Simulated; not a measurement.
**Ga2TeO3: a trial structure relaxed**

The task: take a trial cell of Ga2TeO3 to zero force and stress.

Method: DFT PBE, scalar-relativistic, plane waves, PAW.

## Step 1: The system as given

Symmetry: P-4m2, No. 115, tetragonal system. The conventional cell has a = 4.291 Å, b = 4.291 Å, c = 6.111 Å, α = 90.00°, β = 90.00°, γ = 90.00°. Ga (site symmetry 2mm) is surrounded by 2 Te at 2.57 Å and 6 O at 2.57 to 2.70 Å. Te (site symmetry -4m2) is surrounded by 4 Ga at 2.57 Å. Around O (site symmetry -4m2) lie 4 Ga at 2.70 Å. O (site symmetry -4m2) has 4 Ga at 2.57 Å as nearest neighbours.

As a file:

```
CELL_PARAMETERS angstrom
4.29139 0.00000 0.00000
0.00000 4.29139 0.00000
0.00000 0.00000 6.11126
ATOMIC_POSITIONS crystal
Ga 0.00000 0.50000 0.26791
Ga 0.50000 0.00000 0.73209
Te 0.00000 0.00000 0.50000
O 0.50000 0.50000 0.00000
O 0.00000 0.00000 0.00000
O 0.50000 0.50000 0.50000
```

Recipe of the guess: species swapped into a database cell of Li3MnAs2 (P-4m2, No. 115), with O on the Li sites, Te on the Mn sites and Ga on the As sites. Its size is a rough estimate.

## Step 2: The guess as it stands, on a coarse mesh

File input.yaml:

```yaml
crystal:
  lattice:
    - [4.29139052, 0.0, 0.0]
    - [0.0, 4.29139052, 0.0]
    - [0.0, 0.0, 6.11125952]
  atoms:
    - { symbol: Ga, position: [0.0, 0.5, 0.26791] }
    - { symbol: Ga, position: [0.5, 0.0, 0.73209] }
    - { symbol: Te, position: [0.0, 0.0, 0.5] }
    - { symbol: O, position: [0.5, 0.5, 0.0] }
    - { symbol: O, position: [0.0, 0.0, 0.0] }
    - { symbol: O, position: [0.5, 0.5, 0.5] }
basis:
  ecutwfc: 420
kpoints:
  mp_grid: { grid: [4, 4, 4] }
hamiltonian:
  xc: pbe
scf:
  occupations: { method: gaussian, width: 0.1 }
  lower_state_search: "off"
output:
  forces: true
  stress: true
  eigenvalues: true
```

On the command line:

```sh
> dft run input.yaml --threads 1 --pin off --max-ram 2560MiB --backend cpu --events-out ev --progress --plain --runs-dir out
```

Output, cut to the lines that bear on the results:

```text
Warning: RAYON_NUM_THREADS=1 ignored (pool sized by the plan → 1); use --threads N
[...]
Pseudopotentials: kind: paw
Pseudopotential: Ga, paw, valence charge 13, recommended cutoff 420 eV (normal), Ga.paw
Pseudopotential: Te, paw, valence charge 16, recommended cutoff 420 eV (normal), Te.paw
Pseudopotential: O, paw, valence charge 6, recommended cutoff 420 eV (normal), O.paw
Functional definition: PBE
[...]
Crystal: 6 atoms, lattice volume = 112.545 Å³
Basis set: ecut = 420 eV, 2181 PW (Γ), exchange–correlation on 60×60×90 points (8 copies of the dense FFT grid, shifted against one another)
Bands: 36, of which v1, the nominal top of the filled ones, is band 30 counted from 1 (29 counted from 0)
Symmetry: 8 space group operations
[...]
SCF converged after 11 iterations
Free energy (F): -16238.684058 eV
[...]
E sigma→0 (E₀):  -16238.657505 eV
Entropy (-TS):   -0.053105 eV (-8.851 meV/atom)
Fermi energy:    5.098731 eV
[...]
--- Forces (eV/Å), atoms counted from 1 ---
  atom   1  Ga    -0.00000000     0.00000000    -2.94745395
  atom   2  Ga    -0.00000000     0.00000000     2.94745395
  atom   3  Te    -0.00000000     0.00000000     0.00000000
  atom   4  O      0.00000000     0.00000000     0.00000000
  atom   5  O      0.00000000     0.00000000     0.00000000
  atom   6  O     -0.00000000     0.00000000     0.00000000
[...]
--- Stress (GPa, compression-positive) ---
       -8.303460       0.000000       0.000000
        0.000000      -8.303460       0.000000
        0.000000       0.000000     -12.149295
  P = ⅓ Tr σ = -9.5854 GPa (-95.854 kbar)
--- Band table (eV; the first three rows and the last of 18) ---
[...]
```

It took 5.3 s on 1 thread of AMD EPYC 7R43 (Zen 3), shared host; peak memory 0.41 GiB.

Read-out: pressure -9.6 GPa, largest force 2.95 eV/Å, gap on this mesh none (metal). A guess like this is first relaxed loosely on the coarse mesh.

[end of part 1 of 4]
